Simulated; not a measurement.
**TiSi2Ni: properties of a relaxed candidate**

This session takes a relaxed cell of TiSi2Ni and sets out to get its elastic tensor and repeat the electronic structure at other levels of theory.

Method: DFT PBE, scalar-relativistic, plane waves, PAW, unless a step names another level.

1 further run of the same task is left out (for a known fault of the program). Runs told in other sessions of the task aren't counted.

**1. Starting point**

It takes space group Pmn2_1 (No. 31, orthorhombic). Conventional cell: a = 3.808 Å, b = 5.522 Å, c = 4.987 Å, α = 90.00°, β = 90.00°, γ = 90.00°. Ti (site symmetry m) is surrounded by 7 Si at 2.57 to 2.80 Å and 4 Ni at 2.89 to 3.05 Å. Si (site symmetry m) is surrounded by 3 Ni at 2.39 to 2.49 Å and 3 Si at 2.48 to 2.56 Å and 4 Ti at 2.57 to 2.65 Å. Si (site symmetry m) is surrounded by 4 Ni at 2.37 to 2.57 Å and 3 Si at 2.48 to 2.56 Å and 3 Ti at 2.61 to 2.80 Å. Ni (site symmetry m) has 7 Si at 2.37 to 2.57 Å in its first shell of neighbours.

Coordinates:

```cif
data_structure
_symmetry_space_group_name_H-M 'P 1'
_symmetry_Int_Tables_number 1
_cell_length_a 3.8085
_cell_length_b 5.5222
_cell_length_c 4.9870
_cell_angle_alpha 90.000
_cell_angle_beta 90.000
_cell_angle_gamma 90.000
_cell_volume 104.88
loop_
_atom_site_label
_atom_site_type_symbol
_atom_site_fract_x
_atom_site_fract_y
_atom_site_fract_z
_atom_site_occupancy
Ti1 Ti 0.50000 0.08963 0.38594 1
Ti2 Ti 0.00000 0.91037 0.88594 1
Si1 Si 0.00000 0.77088 0.39482 1
Si2 Si 0.00000 0.34779 0.60324 1
Si3 Si 0.50000 0.65221 0.10324 1
Si4 Si 0.50000 0.22912 0.89482 1
Ni1 Ni 0.50000 0.60213 0.61599 1
Ni2 Ni 0.00000 0.39787 0.11599 1
```

It is the end of an earlier relaxation with the same method, from a generated guess; it needn't be the stable form of this composition. At a tolerance of 0.05 Å it has space group Pmn2_1 (No. 31); it has 13.11 Å³/atom, an uncorrected energy of -0.55 eV/atom over the elements and, on its mesh, gap none (metal).

**2. Elastic constants, atoms relaxed**

Contents of input.yaml:

```yaml
crystal:
  lattice:
    - [3.8139525105, 0.0, 0.0]
    - [0.0, 5.5208104228, 0.0]
    - [0.0, 0.0, 4.9886355237]
  atoms:
    - { symbol: Ti, position: [0.5, 0.0886980547, 0.3860634314] }
    - { symbol: Ti, position: [0.0, 0.9113019453, 0.8860634314] }
    - { symbol: Si, position: [0.0, 0.7701626424, 0.3947513278] }
    - { symbol: Si, position: [0.0, 0.3470844019, 0.6034255909] }
    - { symbol: Si, position: [0.5, 0.6529155981, 0.1034255909] }
    - { symbol: Si, position: [0.5, 0.2298373576, 0.8947513278] }
    - { symbol: Ni, position: [0.5, 0.6018307727, 0.6157592065] }
    - { symbol: Ni, position: [0.0, 0.3981692273, 0.1157592065] }
basis:
  ecutwfc: 420
kpoints:
  mp_grid: { grid: [10, 8, 8] }
hamiltonian:
  xc: pbe
scf:
  occupations: { method: fermi_dirac, width: 0.15 }
output:
  forces: true
  stress: true
  eigenvalues: true
elastic:
  mode: relaxed_ion
  amplitude: 0.005
  stencil: two_point
```

Launch:

```console
> dft run input.yaml --threads 4 --pin off --max-ram 8192MiB --backend cpu --events-out ev --progress --plain --runs-dir out
```

Output:

```text
Warning: RAYON_NUM_THREADS=4 ignored (pool sized by the plan → 4); use --threads N
band count auto-derived: 49 (N_el = 76.0; filled up to band 38; 46 by the electrons, moments and atoms)
Engine: dft, aarch64-unknown-linux-gnu
Pseudopotentials: kind: paw
Pseudopotential: Ti, paw, valence charge 12, recommended cutoff 420 eV (normal), Ti.paw
Pseudopotential: Si, paw, valence charge 4, recommended cutoff 420 eV (normal), Si.paw
Pseudopotential: Ni, paw, valence charge 18, recommended cutoff 420 eV (normal), Ni.paw
Functional definition: PBE
  parameter kappa = 0.804
  parameter beta = 0.06672455060314922
  exchange = pbe_x(kappa = kappa, mu = beta*pi^2/3)
  correlation = pbe_c(beta = beta)
Crystal: 8 atoms, lattice volume = 105.041 Å³
Basis set: ecut = 420 eV, 2063 PW (Γ), exchange–correlation on 54×80×72 points (8 copies of the dense FFT grid, shifted against one another)
Bands: 49, of which v1, the nominal top of the filled ones, is band 38 counted from 1 (37 counted from 0)
Symmetry: 4 space group operations
Space group: Pmn21 (ITA 31), of the structure as read, at distance tolerance 4.7e-5 Å
k-points: 150 of 640 (time reversal used)
Non-local potential: Ti, projectors of the file, l = 0: 3, l = 1: 2, l = 2: 3, l = 3: 1
Non-local potential: Si, projectors of the file, l = 0: 2, l = 1: 2, l = 2: 2
Non-local potential: Ni, projectors of the file, l = 0: 3, l = 1: 2, l = 2: 3, l = 3: 1
PAW form: soft (Blöchl's): semilocal exchange-correlation on the pseudo side does not see the compensation charge
PAW one-centre angular grid: Ti, 590 points (default); XC on 64 Gauss nodes
PAW one-centre angular grid: Si, 110 points (default); XC on 64 Gauss nodes
PAW one-centre angular grid: Ni, 590 points (default); XC on 64 Gauss nodes
Initial density: superposition of atomic densities (neutral atoms: chi_scale 0, normalization atom), corrected by the library's trained network
Initial wavefunctions: pseudopotential atomic-orbital guess
Functional: x = pbe(κ = 0.804, μ = 0.2195149727645171), c = pbe(β = 0.06672455060314922)
SCF iter   1: F=—  HF=-19226.520443 eV  |F-HF|=—  |Δ(HF+E_count)|=         —  Δρ=9.10e-3  dr2=1.42e-1  ethr=1.77e-3  ⟨swp⟩=6.6  Hψ=29352  notcnv=0
preconditioner: auto → Kerker (q_TF=auto, 2.585 Å⁻¹)  [metal: Δε(μ)=0.014 eV  Ē_g=6.153 eV  σ=0.150 eV  W_gap=0.02  n_scr=30 (ndim 8)  ℏωp=24.0 eV  f_vac=0.000  D(μ)=3.31/eV (n_scr^D=28)]
SCF iter   2: F=—  HF=-19226.512757 eV  |F-HF|=—  |Δ(HF+E_count)|=   7.69e-3  Δρ=4.86e-3  dr2=4.39e-2  ethr=1.87e-4  ⟨swp⟩=1.0  Hψ=8551  notcnv=0
SCF iter   3: F=—  HF=-19226.509288 eV  |F-HF|=—  |Δ(HF+E_count)|=   3.47e-3  Δρ=1.18e-3  dr2=1.33e-3  ethr=5.78e-5  ⟨swp⟩=1.3  Hψ=7393  notcnv=0
SCF iter   4: F=—  HF=-19226.509166 eV  |F-HF|=—  |Δ(HF+E_count)|=   1.22e-4  Δρ=2.48e-4  dr2=2.41e-4  ethr=1.75e-6  ⟨swp⟩=2.0  Hψ=11142  notcnv=0
SCF iter   5: F=—  HF=-19226.509134 eV  |F-HF|=—  |Δ(HF+E_count)|=   3.22e-5  Δρ=3.18e-4  dr2=8.03e-5  ethr=3.17e-7  ⟨swp⟩=2.2  Hψ=10306  notcnv=0
SCF iter   6: F=—  HF=-19226.509141 eV  |F-HF|=—  |Δ(HF+E_count)|=   6.60e-6  Δρ=3.72e-5  dr2=2.16e-6  ethr=1.06e-7  ⟨swp⟩=2.1  Hψ=9353  notcnv=0
SCF iter   7: F=—  HF=-19226.509143 eV  |F-HF|=—  |Δ(HF+E_count)|=   2.17e-6  Δρ=2.20e-5  dr2=3.70e-7  ethr=2.84e-9  ⟨swp⟩=2.0  Hψ=11618  notcnv=0
SCF iter   8: F=—  HF=-19226.509143 eV  |F-HF|=—  |Δ(HF+E_count)|=   5.43e-8  Δρ=2.81e-6  dr2=1.10e-8  ethr=4.86e-10  ⟨swp⟩=2.2  Hψ=9125  notcnv=0
SCF iter   9: F=—  HF=-19226.509143 eV  |F-HF|=—  |Δ(HF+E_count)|=   3.06e-9  Δρ=8.83e-7  dr2=6.53e-10  ethr=1.45e-11  ⟨swp⟩=2.1  Hψ=11191  notcnv=0
SCF iter  10: F=—  HF=-19226.509143 eV  |F-HF|=—  |Δ(HF+E_count)|=  1.09e-10  Δρ=1.61e-7  dr2=2.72e-11  ethr=8.60e-13 (applied; sched 1.00e-12)  ⟨swp⟩=2.0  Hψ=12539  notcnv=0
SCF iter  11: F=—  HF=-19226.509143 eV  |F-HF|=—  |Δ(HF+E_count)|=  3.64e-12  Δρ=4.80e-8  dr2=1.92e-12  ethr=3.57e-14 (applied; sched 1.00e-12)  ⟨swp⟩=2.4  Hψ=11898  notcnv=0
SCF iter  12: F=—  HF=-19226.509143 eV  |F-HF|=—  |Δ(HF+E_count)|=    0.00e0  Δρ=1.18e-8  dr2=1.28e-13  ethr=2.53e-15 (applied; sched 1.00e-12)  ⟨swp⟩=2.4  Hψ=12364  notcnv=0
SCF iter  13: F=-19226.509143 eV  HF=-19226.509143 eV  |F-HF|=1.09e-11  |Δ(HF+E_count)|=  7.28e-12  Δρ=2.66e-9  dr2=5.91e-15  ethr=1.00e-12  ⟨swp⟩=3.9  Hψ=21492  notcnv=0
SCF 1 converged in 13 iterations: F = -19226.509143 eV  dr2 = 5.91e-15
relax step   1: F+E_penalty+E_count = -19226.50914280 eV  Δ(F+E_penalty+E_count) = +0.000e0 eV  max|allowed force component| = 4.958e-4 eV/Å  Δτ_max = 0.0000 Å  (13 SCF iters, accepted)
[... from here on, the SCF cycles and remarks between the steps are left out, and one step in 2 is shown ...]
relax step   2: F+E_penalty+E_count = -19226.50914283 eV  Δ(F+E_penalty+E_count) = -3.115e-8 eV  max|allowed force component| = 4.342e-4 eV/Å  Δτ_max = 0.0000 Å  (9 SCF iters, accepted)
relax step   4: F+E_penalty+E_count = -19226.50914292 eV  Δ(F+E_penalty+E_count) = -1.561e-8 eV  max|allowed force component| = 3.886e-5 eV/Å  Δτ_max = 0.0000 Å  (11 SCF iters, accepted)
relax step   2: F+E_penalty+E_count = -19226.50681557 eV  Δ(F+E_penalty+E_count) = -6.249e-5 eV  max|allowed force component| = 7.733e-3 eV/Å  Δτ_max = 0.0034 Å  (10 SCF iters, accepted)
relax step   4: F+E_penalty+E_count = -19226.50682863 eV  Δ(F+E_penalty+E_count) = -1.724e-7 eV  max|allowed force component| = 1.974e-4 eV/Å  Δτ_max = 0.0001 Å  (8 SCF iters, accepted)
relax step   6: F+E_penalty+E_count = -19226.50682863 eV  Δ(F+E_penalty+E_count) = -2.015e-9 eV  max|allowed force component| = 2.217e-5 eV/Å  Δτ_max = 0.0000 Å  (10 SCF iters, accepted)
relax step   2: F+E_penalty+E_count = -19226.50687600 eV  Δ(F+E_penalty+E_count) = -7.014e-5 eV  max|allowed force component| = 7.370e-4 eV/Å  Δτ_max = 0.0023 Å  (10 SCF iters, accepted)
relax step   1: F+E_penalty+E_count = -19226.50732090 eV  Δ(F+E_penalty+E_count) = +0.000e0 eV  max|allowed force component| = 2.658e-2 eV/Å  Δτ_max = 0.0000 Å  (13 SCF iters, accepted)
relax step   3: F+E_penalty+E_count = -19226.50753051 eV  Δ(F+E_penalty+E_count) = -1.666e-5 eV  max|allowed force component| = 2.068e-3 eV/Å  Δτ_max = 0.0009 Å  (9 SCF iters, accepted)
relax step   5: F+E_penalty+E_count = -19226.50753168 eV  Δ(F+E_penalty+E_count) = -1.359e-8 eV  max|allowed force component| = 2.098e-5 eV/Å  Δτ_max = 0.0000 Å  (12 SCF iters, accepted)
relax step   2: F+E_penalty+E_count = -19226.50757133 eV  Δ(F+E_penalty+E_count) = -1.928e-4 eV  max|allowed force component| = 1.353e-3 eV/Å  Δτ_max = 0.0045 Å  (11 SCF iters, accepted)
relax step   4: F+E_penalty+E_count = -19226.50757208 eV  Δ(F+E_penalty+E_count) = -2.601e-9 eV  max|allowed force component| = 1.093e-5 eV/Å  Δτ_max = 0.0000 Å  (11 SCF iters, accepted)
relax step   2: F+E_penalty+E_count = -19226.50682861 eV  Δ(F+E_penalty+E_count) = -7.188e-5 eV  max|allowed force component| = 2.029e-3 eV/Å  Δτ_max = 0.0021 Å  (10 SCF iters, accepted)
relax step   4: F+E_penalty+E_count = -19226.50683037 eV  Δ(F+E_penalty+E_count) = -1.196e-7 eV  max|allowed force component| = 1.105e-4 eV/Å  Δτ_max = 0.0001 Å  (8 SCF iters, accepted)
relax step   1: F+E_penalty+E_count = -19226.50683628 eV  Δ(F+E_penalty+E_count) = +0.000e0 eV  max|allowed force component| = 2.106e-2 eV/Å  Δτ_max = 0.0000 Å  (13 SCF iters, accepted)
relax step   3: F+E_penalty+E_count = -19226.50690578 eV  Δ(F+E_penalty+E_count) = -2.089e-7 eV  max|allowed force component| = 1.287e-4 eV/Å  Δτ_max = 0.0001 Å  (7 SCF iters, accepted)
relax step   5: F+E_penalty+E_count = -19226.50690580 eV  Δ(F+E_penalty+E_count) = -3.904e-9 eV  max|allowed force component| = 3.617e-5 eV/Å  Δτ_max = 0.0000 Å  (11 SCF iters, accepted)
relax step   2: F+E_penalty+E_count = -19226.50863910 eV  Δ(F+E_penalty+E_count) = -9.682e-5 eV  max|allowed force component| = 7.825e-3 eV/Å  Δτ_max = 0.0029 Å  (11 SCF iters, accepted)
relax step   4: F+E_penalty+E_count = -19226.50864506 eV  Δ(F+E_penalty+E_count) = -1.281e-6 eV  max|allowed force component| = 2.311e-4 eV/Å  Δτ_max = 0.0003 Å  (10 SCF iters, accepted)
relax step   6: F+E_penalty+E_count = -19226.50864507 eV  Δ(F+E_penalty+E_count) = -1.008e-8 eV  max|allowed force component| = 1.228e-5 eV/Å  Δτ_max = 0.0000 Å  (12 SCF iters, accepted)
relax step   2: F+E_penalty+E_count = -19226.50864493 eV  Δ(F+E_penalty+E_count) = -1.026e-4 eV  max|allowed force component| = 7.948e-4 eV/Å  Δτ_max = 0.0032 Å  (10 SCF iters, accepted)
relax step   4: F+E_penalty+E_count = -19226.50864506 eV  Δ(F+E_penalty+E_count) = -1.748e-8 eV  max|allowed force component| = 7.537e-5 eV/Å  Δτ_max = 0.0000 Å  (12 SCF iters, accepted)
relax step   1: F+E_penalty+E_count = -19226.50869885 eV  Δ(F+E_penalty+E_count) = +0.000e0 eV  max|allowed force component| = 6.321e-3 eV/Å  Δτ_max = 0.0000 Å  (11 SCF iters, accepted)
relax step   3: F+E_penalty+E_count = -19226.50870528 eV  Δ(F+E_penalty+E_count) = -3.212e-6 eV  max|allowed force component| = 1.740e-4 eV/Å  Δτ_max = 0.0005 Å  (8 SCF iters, accepted)
relax step   1: F+E_penalty+E_count = -19226.50869885 eV  Δ(F+E_penalty+E_count) = +0.000e0 eV  max|allowed force component| = 6.321e-3 eV/Å  Δτ_max = 0.0000 Å  (11 SCF iters, accepted)
relax step   3: F+E_penalty+E_count = -19226.50870528 eV  Δ(F+E_penalty+E_count) = -4.875e-9 eV  max|allowed force component| = 3.738e-5 eV/Å  Δτ_max = 0.0000 Å  (11 SCF iters, accepted)
relax step   2: F+E_penalty+E_count = -19226.50837220 eV  Δ(F+E_penalty+E_count) = -1.062e-5 eV  max|allowed force component| = 2.626e-3 eV/Å  Δτ_max = 0.0008 Å  (8 SCF iters, accepted)
relax step   4: F+E_penalty+E_count = -19226.50837349 eV  Δ(F+E_penalty+E_count) = -1.380e-7 eV  max|allowed force component| = 7.009e-5 eV/Å  Δτ_max = 0.0001 Å  (8 SCF iters, accepted)
relax step   1: F+E_penalty+E_count = -19226.50836158 eV  Δ(F+E_penalty+E_count) = +0.000e0 eV  max|allowed force component| = 6.616e-3 eV/Å  Δτ_max = 0.0000 Å  (11 SCF iters, accepted)
relax step   3: F+E_penalty+E_count = -19226.50837348 eV  Δ(F+E_penalty+E_count) = -3.959e-8 eV  max|allowed force component| = 1.428e-4 eV/Å  Δτ_max = 0.0001 Å  (8 SCF iters, accepted)
relax step   4: F+E_penalty+E_count = -19226.50837349 eV  Δ(F+E_penalty+E_count) = -3.478e-9 eV  max|allowed force component| = 2.363e-5 eV/Å  Δτ_max = 0.0000 Å  (12 SCF iters, accepted)
[... 19 lines left out ...]
SCF 72 converged in 14 iterations: F = -19226.508373 eV  dr2 = 5.78e-19
SCF converged after 14 iterations
Free energy (F): -19226.509143 eV
Harris-Foulkes:  -19226.509143 eV  (|F-HF|=7.28e-12)
Internal energy: -19226.261591 eV  (E = F + TS)
E sigma→0 (E₀):  -19226.385367 eV
Entropy (-TS):   -0.247552 eV (-30.944 meV/atom)
Fermi energy:    14.517147 eV
--- Per-component energies (eV) ---
  E_band       = -896.368413
  E_kinetic    = 1291.665941
  E_local      = -11082.784129  (includes V_loc(G=0)·N_el)
  E_nonlocal   = 1389.428738
  E_hartree    = 4788.096932
  E_xc         = -594.686330
  E_vxc        = -662.460831  (∫ρ·V_xc dr)
  E_paw        = -7408.992800  (= ΣΔE_a)
  E_vpaw       = -1408.413302  (= ΣTr[D̂ρ^β])
  E_aug_tail   = 0.001307  (compensation charges beyond the density's cutoff)
  E_ewald      = -7608.991249
  E_smearing   = -0.247552  (= −TS)
  E_closure    = 0.000000  (closes the sum)
  Σ components = -19226.509143   (vs F -19226.509143, Δ=0.00e0)
--- Forces (eV/Å), atoms counted from 1 ---
  atom   1  Ti    -0.00000000     0.00000170    -0.00001104
  atom   2  Ti     0.00000000    -0.00000170    -0.00001104
  atom   3  Si     0.00000000    -0.00003886    -0.00000884
  atom   4  Si     0.00000000     0.00002546     0.00002794
  atom   5  Si    -0.00000000    -0.00002546     0.00002794
  atom   6  Si     0.00000000     0.00003886    -0.00000884
  atom   7  Ni     0.00000000    -0.00000602    -0.00000805
  atom   8  Ni     0.00000000     0.00000602    -0.00000805
  max |Σ_I F_I| component: 1.79e-8 eV/Å
--- Stress (GPa, compression-positive) ---
       -0.002681       0.000000      -0.000000
        0.000000       0.001934      -0.000000
       -0.000000      -0.000000      -0.000900
  P = ⅓ Tr σ = -0.0005 GPa (-0.005 kbar)
--- Band table (eV; the first three rows and the last of 150) ---
[... 4 lines left out ...]
--- Elastic constants: 6 strain directions × 2 members + reference (group order 4) ---
  dense FFT box of the reference and of every strained cell: 27×40×36
  strains applied: 11, 22, 33, 23, 13, 12; error gains: componentwise 1.00 (the most a stress slope's error grows in a printed constant), spectral 1.00 (1 for all six strains in a standard setting)
  reference relaxed by the batch: 4 steps; max|allowed force component| 4.96e-4 eV/Å at the deck's positions, 3.89e-5 at the last accepted step, 3.89e-5 by the solve of record
  largest displacement 1.2e-4 Å; the constants are those of the deck's cell at these positions:
  atoms:
    - { symbol: Ti, position: [0.49999999999999994, 0.08868494187345394, 0.3860564515333921] }
    - { symbol: Ti, position: [-1.0536687597119728e-21, 0.911315058126546, 0.8860564515333919] }
    - { symbol: Si, position: [1.131509698336704e-21, 0.7701485608489691, 0.3947484773230201] }
    - { symbol: Si, position: [9.524154161525736e-22, 0.34707254916351454, 0.6034119714737964] }
    - { symbol: Si, position: [0.49999999999999994, 0.6529274508364854, 0.10341197147379651] }
    - { symbol: Si, position: [0.49999999999999994, 0.2298514391510308, 0.89474847732302] }
    - { symbol: Ni, position: [0.49999999999999994, 0.6018277957737523, 0.6157826562697911] }
    - { symbol: Ni, position: [-2.392080895730961e-22, 0.3981722042262476, 0.11578265626979113] }
  C = ∂σ_k/∂η_j (tension-positive GPa; Voigt order 11 22 33 23 13 12):
       279.469    128.648    111.468      0.000      0.000      0.000
       128.667    194.224     88.619      0.000     -0.000      0.000
       111.480     88.590    277.358      0.000      0.000      0.000
         0.000     -0.000      0.000     60.826      0.000     -0.000
        -0.000     -0.000      0.000     -0.000     53.362     -0.000
        -0.000     -0.000     -0.000     -0.000      0.000     93.794
  reference stress σ⁰ (GPa):      0.003     -0.002      0.001      0.000      0.000     -0.000
  C* (energy form; C + prestress term) asymmetry max|C*_kj − C*_jk| = 2.625e-2 GPa — a small one proves nothing (zero by symmetry where the batch's group is 432, −43m or m−3m); a large one is finite-difference/SCF noise where every solve meets its electron count
  moduli (Voigt/Reuss/Hill, GPa): K = 156.50/150.30/153.40   G = 69.75/65.06/67.41   E = 176.38   ν = 0.308
  mechanically stable: yes (min eigenvalue of sym C = 53.36 GPa)
  strain η (Voigt 11):  stress-route row diagonal C_11 = 279.47 GPa, energy-path curvature d²(F+E_count+ΔE)/dδ²/Ω₀ = 279.48 GPa
         δ    σ_11 (GPa)             F (eV)   n_scf  n_hpsi   n_pw
    -5.000e-3      -1.4260      -19226.5068286      14  152049   2066   relax 6 steps, max|allowed force component| 2.22e-5 eV/Å
     5.000e-3       1.3687      -19226.5068762      14  151720   2093   relax 3 steps, max|allowed force component| 4.16e-5 eV/Å
  strain η (Voigt 22):  stress-route row diagonal C_22 = 194.22 GPa, energy-path curvature d²(F+E_count+ΔE)/dδ²/Ω₀ = 194.21 GPa
         δ    σ_22 (GPa)             F (eV)   n_scf  n_hpsi   n_pw
    -5.000e-3      -0.9867      -19226.5075317      14  150003   2066   relax 5 steps, max|allowed force component| 2.10e-5 eV/Å
     5.000e-3       0.9555      -19226.5075721      14  152004   2090   relax 4 steps, max|allowed force component| 1.09e-5 eV/Å
  strain η (Voigt 33):  stress-route row diagonal C_33 = 277.36 GPa, energy-path curvature d²(F+E_count+ΔE)/dδ²/Ω₀ = 277.34 GPa
         δ    σ_33 (GPa)             F (eV)   n_scf  n_hpsi   n_pw
    -5.000e-3      -1.4236      -19226.5068304      14  151827   2064   relax 5 steps, max|allowed force component| 1.44e-5 eV/Å
     5.000e-3       1.3500      -19226.5069058      14  151572   2082   relax 5 steps, max|allowed force component| 3.62e-5 eV/Å
  strain η (Voigt 23):  stress-route row diagonal C_44 = 60.83 GPa, energy-path curvature d²(F+E_count+ΔE)/dδ²/Ω₀ = 60.84 GPa
         δ    σ_23 (GPa)             F (eV)   n_scf  n_hpsi   n_pw
    -5.000e-3      -0.3041      -19226.5086451      14  206781   2074   relax 6 steps, max|allowed force component| 1.23e-5 eV/Å
     5.000e-3       0.3041      -19226.5086451      14  205721   2074   relax 5 steps, max|allowed force component| 9.57e-6 eV/Å
  strain η (Voigt 13):  stress-route row diagonal C_55 = 53.36 GPa, energy-path curvature d²(F+E_count+ΔE)/dδ²/Ω₀ = 53.38 GPa
         δ    σ_13 (GPa)             F (eV)   n_scf  n_hpsi   n_pw
    -5.000e-3      -0.2668      -19226.5087053      14  213354   2074   relax 4 steps, max|allowed force component| 4.89e-5 eV/Å
     5.000e-3       0.2668      -19226.5087053      14  213409   2074   relax 3 steps, max|allowed force component| 3.74e-5 eV/Å
  strain η (Voigt 12):  stress-route row diagonal C_66 = 93.79 GPa, energy-path curvature d²(F+E_count+ΔE)/dδ²/Ω₀ = 93.79 GPa
         δ    σ_12 (GPa)             F (eV)   n_scf  n_hpsi   n_pw
    -5.000e-3      -0.4690      -19226.5083735      14  213370   2074   relax 5 steps, max|allowed force component| 7.31e-6 eV/Å
     5.000e-3       0.4690      -19226.5083735      14  213368   2074   relax 4 steps, max|allowed force component| 2.36e-5 eV/Å
```

It took 38 min on 4 threads of Arm Neoverse V1, shared host; peak memory 1.5 GiB.

Derived from the tensor and the density, 5.145 g/cm³, with v_l = √((B+4G/3)/ρ), v_t = √(G/ρ), v_m = [(2/v_t³+1/v_l³)/3]^(−1/3) and Θ = (ħ/k_B)·v_m·(6π²n/V)^(1/3):

| quantity | value |
| --- | --- |
| bulk modulus B | 153.4 GPa |
| shear modulus G | 67.4 GPa |
| B/G | 2.28 |
| universal anisotropy index | 0.40 |
| sound speeds v_l, v_t | 6876, 3620 m/s |
| Debye temperature Θ | 511 K |

Young's modulus by Cartesian direction:

```
direction  E (GPa)
(1, 0, 0)      182
(0, 1, 0)      129
(0, 0, 1)      223
(1, 1, 0)      225
(1, 0, 1)      152
(0, 1, 1)      153
(1, 1, 1)      171
```

(Part 1 of 2 ends here.)
